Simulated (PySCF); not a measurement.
# C2H3FGaN (SMILES F[CH]1N=[CH][GaH]1) at SVWN5/6-31G(d) (spherical functions)

What is the vertical ionisation energy of C2H3FGaN at SVWN5/6-31G* (spherical functions)? Input form: a Python script.

The calculation is run with PySCF 2.14.0.

### 1 Starting point

C2H3FGaN has 8 atoms, charge 0, and is taken as a singlet. As SMILES, `F[CH]1N=[CH][GaH]1`. The shape is that of a PBE0-D4/def2-TZVP optimisation.

Bond lengths: F1–C2 1.370 Å, C2–N3 1.456 Å, N3–C4 1.281 Å, C2–Ga5 2.045 Å, C4–Ga5 1.992 Å, C2–H6 1.093 Å, C4–H7 1.091 Å, Ga5–H8 1.568 Å. Some angles: F1–C2–N3 111.4°, F1–C2–Ga5 120.1°, N3–C2–Ga5 87.3°, C2–N3–C4 109.0°, N3–C4–Ga5 94.6°, C2–Ga5–C4 67.1°, F1–C2–H6 107.7°, N3–C2–H6 109.0°, Ga5–C2–H6 119.0°, N3–C4–H7 119.1°.

### 2 A single-point energy at SVWN5/6-31G(d) (spherical functions)

The input, input.py:

```python
from pyscf import gto, dft

molecule = gto.M(
    atom='''
F     -3.989401    -0.054802     0.841684
C     -1.574142     0.874754     0.746064
N      0.181603    -0.747954     2.106478
C      2.151642    -1.097931     0.743796
Ga     0.603579     0.291018    -2.392960
H     -1.584346     2.743315     1.626298
H      3.775106    -2.071329     1.559780
H      0.610004    -0.045164    -5.336587
''',
    verbose=3,
    max_memory=1860,
    basis='6-31g*',
    unit='bohr',
)

mf = dft.RKS(molecule)
mf.xc = 'svwn'
mf.grids.level = 6
mf.conv_tol = 1e-10
mf.kernel()
if not mf.converged:
    mf = mf.newton().run(mf.mo_coeff, mf.mo_occ)

e_final = mf.e_tot
print('E = %.10f Eh' % e_final)
```

Command:

```bash
OMP_NUM_THREADS=1 python input.py
```

Standard output:

```text
converged SCF energy = -2152.29191645722
E = -2152.2919164572 Eh
```

Run time: 22 s. Hardware: 1 thread of Arm Neoverse V2, shared host; peak memory 0.33 GiB.

### 3 The doublet cation at the same level

The input, input.py:

```python
from pyscf import gto, dft

mol = gto.Mole()
mol.atom = '''
F       -2.111100      -0.029000       0.445400
C       -0.833000       0.462900       0.394800
N        0.096100      -0.395800       1.114700
C        1.138600      -0.581000       0.393600
Ga       0.319400       0.154000      -1.266300
H       -0.838400       1.451700       0.860600
H        1.997700      -1.096100       0.825400
H        0.322800      -0.023900      -2.824000
'''
mol.charge = 1
mol.max_memory = 1860
mol.spin = 1
mol.basis = '6-31g*'
mol.verbose = 3
mol.build()

mf = dft.UKS(mol, xc='svwn')
mf.conv_tol = 1e-10
mf.grids.level = 6
mf.kernel()
if not mf.converged:
    mf = mf.newton().run(mf.mo_coeff, mf.mo_occ)

e_tot = mf.e_tot
print('Final energy', e_tot)
```

Command:

```bash
OMP_NUM_THREADS=1 python input.py
```

Standard output:

```text
converged SCF energy = -2151.96897045829  <S^2> = 0.75300707  2S+1 = 2.0030048
Final energy -2151.968970458285
```

Wall time 49 s (1 thread of Arm Neoverse V2, shared host); peak memory 0.33 GiB.

### 4 Summary of results

Level: SVWN5/6-31G* (spherical functions).

| quantity | value |
| --- | --- |
| singlet C2H3FGaN: total energy | -2152.29192 Eh |
| singlet C2H3FGaN: dipole moment | 2.21 D |
| singlet C2H3FGaN: HOMO energy | -5.60 eV |
| singlet C2H3FGaN: LUMO energy | -3.06 eV |
| singlet C2H3FGaN: HOMO–LUMO gap | 2.54 eV |
| doublet cation: total energy | -2151.96897 Eh |
| doublet cation: HOMO energy (highest over α and β) | -12.46 eV |
| doublet cation: LUMO energy (lowest over α and β) | -11.99 eV |
| doublet cation: ⟨S²⟩ | 0.753 |
| vertical ionisation energy (to the doublet cation) | 8.788 eV |

**Reading.** The vertical ionisation energy comes to 8.79 eV (848 kJ/mol). −ε(HOMO) before ionisation, 5.60 eV, is 3.19 eV below this ionisation energy. Mulliken charges (singlet C2H3FGaN) run from -0.26 on Ga5 to +0.24 on C2; they depend strongly on the basis. Mulliken charges (doublet cation) run from -0.17 on F1 to +0.29 on H7.
